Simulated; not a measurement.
# HS (SMILES [SH]): U-wB97M-V/cc-pVDZ

What is the electronic atomisation energy of HS at U-wB97M-V/cc-pVDZ? 

The calculation is run with an electronic-structure code.

55 further runs of the same task are left out: 2 that didn't finish, 53 set aside as unsound or not needed.

## 1. The molecule

The species is HS (2 atoms), meant as a doublet with charge 0. As SMILES, `[SH]`. The shape is that of a GFN2-xTB optimisation.

Bond lengths: S1–H2 1.330 Å.

## 2. A single-point energy at U-wB97M-V/cc-pVDZ

Contents of job.yaml:

```yaml
crystal:
  periodic: [false, false, false]
  atoms:
    - {symbol: S, position_ang: [0.568010, -0.185670, 0.292090]}
    - {symbol: H, position_ang: [-0.568010, 0.185670, -0.292090]}
basis:
  gaussian: {orbitals: cc-pVDZ}
hamiltonian: {xc: {name: wB97M-V}}
accuracy: high
magnetization: {spin_polarized: true, initial_magnetization: 1}
```

On the command line:

```console
$ dft run job.yaml --threads 1 --pin off --max-ram 2610MiB --events-out events.jsonl --progress --plain --runs-dir runs
```

Standard output:

```text
Warning: RAYON_NUM_THREADS=1 ignored (pool sized by the plan → 1); use --threads N
Functional definition: wB97M-V
  name "wB97M-V"
  parameter omega = 0.3/bohr
  parameter cx = 0.15
  parameter cx01 = 1.007
  parameter cx10 = 0.259
  parameter css00 = 0.443
  parameter css04 = -1.437
  parameter css10 = -4.535
  parameter css20 = -3.390
  parameter css43 = 4.278
  parameter cos00 = 1.000
  parameter cos10 = 1.358
  parameter cos20 = 2.924
  parameter cos21 = -8.812
  parameter cos60 = -1.390
  parameter cos61 = 9.142
  parameter b = 6.0
  parameter c = 0.01
  gx(w, u) = 1 - cx + cx01*u + cx10*w
  gss(w, u) = css00 + css04*u^4 + css10*w + css20*w^2 + css43*w^4*u^3
  gos(w, u) = cos00 + cos10*w + (cos20 + cos21*u)*w^2 + (cos60 + cos61*u)*w^6
  exchange = spin_sum(e_x_unif_sr(omega)*gx(b97_w, b97_u_x)) + cx*exact_x_sr(omega) + exact_x_lr(omega)
  correlation = spin_sum(e_c_pw_mod_same_spin*gss(b97_w, b97_u_same))
      + integral(e_c_pw_mod_opposite_spin*gos(b97_w_opposite, b97_u_opposite)) + vv10(b, c)
415 factors; integrals over basis functions are off by at most 3.0e-9 eV
120 factors; integrals over basis functions are off by at most 1.5e-9 eV
mean field evaluation 1: about -10849.4144 eV, gradient 4.3e0 eV
mean field evaluation 2: about -10849.5373 eV, gradient 1.7e0 eV
mean field evaluation 4: about -10849.5538 eV, gradient 2.8e-1 eV
mean field evaluation 8: about -10849.5757 eV, gradient 1.2e-2 eV
mean field evaluation 16: about -10849.5757 eV, gradient 4.2e-6 eV
mean field -10849.57572686 eV, -398.7145538554 hartree, gradient 5.9e-8 eV, S^2 0.751664; 0 other end points of the search recorded, 0 dependent functions left out
reference -10849.57572908 eV, -398.7145539373 hartree; 9, 8 occupied and 14, 15 virtual orbitals, 415 factors
Total energy: -10849.57572908 eV, -398.7145539373 hartree
```

It took 9.3 s on 1 thread of Arm Neoverse V2, shared host; peak memory 0.26 GiB.

## 3. The H atom, same level

Contents of molecule.yaml:

```yaml
basis:
  gaussian:
    orbitals: cc-pVDZ
crystal:
  periodic: [false, false, false]
  atoms:
    - symbol: H
      position_ang: [0.000000, 0.000000, 0.000000]
magnetization:
  spin_polarized: true
  initial_magnetization: 1
hamiltonian:
  xc: {name: wB97M-V}
accuracy: high
```

Run the same way, it converges to -0.49171 Eh (log not shown).

## 4. The S atom at the same level

Contents of in.yaml:

```yaml
crystal:
  periodic: [false, false, false]
  atoms:
    - symbol: S
      position_ang: [0.000000, 0.000000, 0.000000]
basis:
  gaussian:
    orbitals: cc-pVDZ
magnetization:
  spin_polarized: true
  initial_magnetization: 2
hamiltonian:
  xc: {name: wB97M-V}
accuracy: high
```

Run the same way, it converges to -398.08441 Eh (log not shown).

## 5. Results

At U-wB97M-V/cc-pVDZ:

| quantity | value |
| --- | --- |
| molecule: total energy | -398.71455 Eh |
| molecule: ⟨S²⟩ | 0.752 |
| H atom: total energy | -0.49171 Eh |
| H atom: ⟨S²⟩ | 0.750 |
| S atom: total energy | -398.08441 Eh |
| S atom: ⟨S²⟩ | 2.002 |
| electronic atomisation energy | 3.767 eV |

In words: Taking the molecule apart into free atoms costs 3.77 eV (87 kcal/mol), before zero-point energy and without spin-orbit coupling.
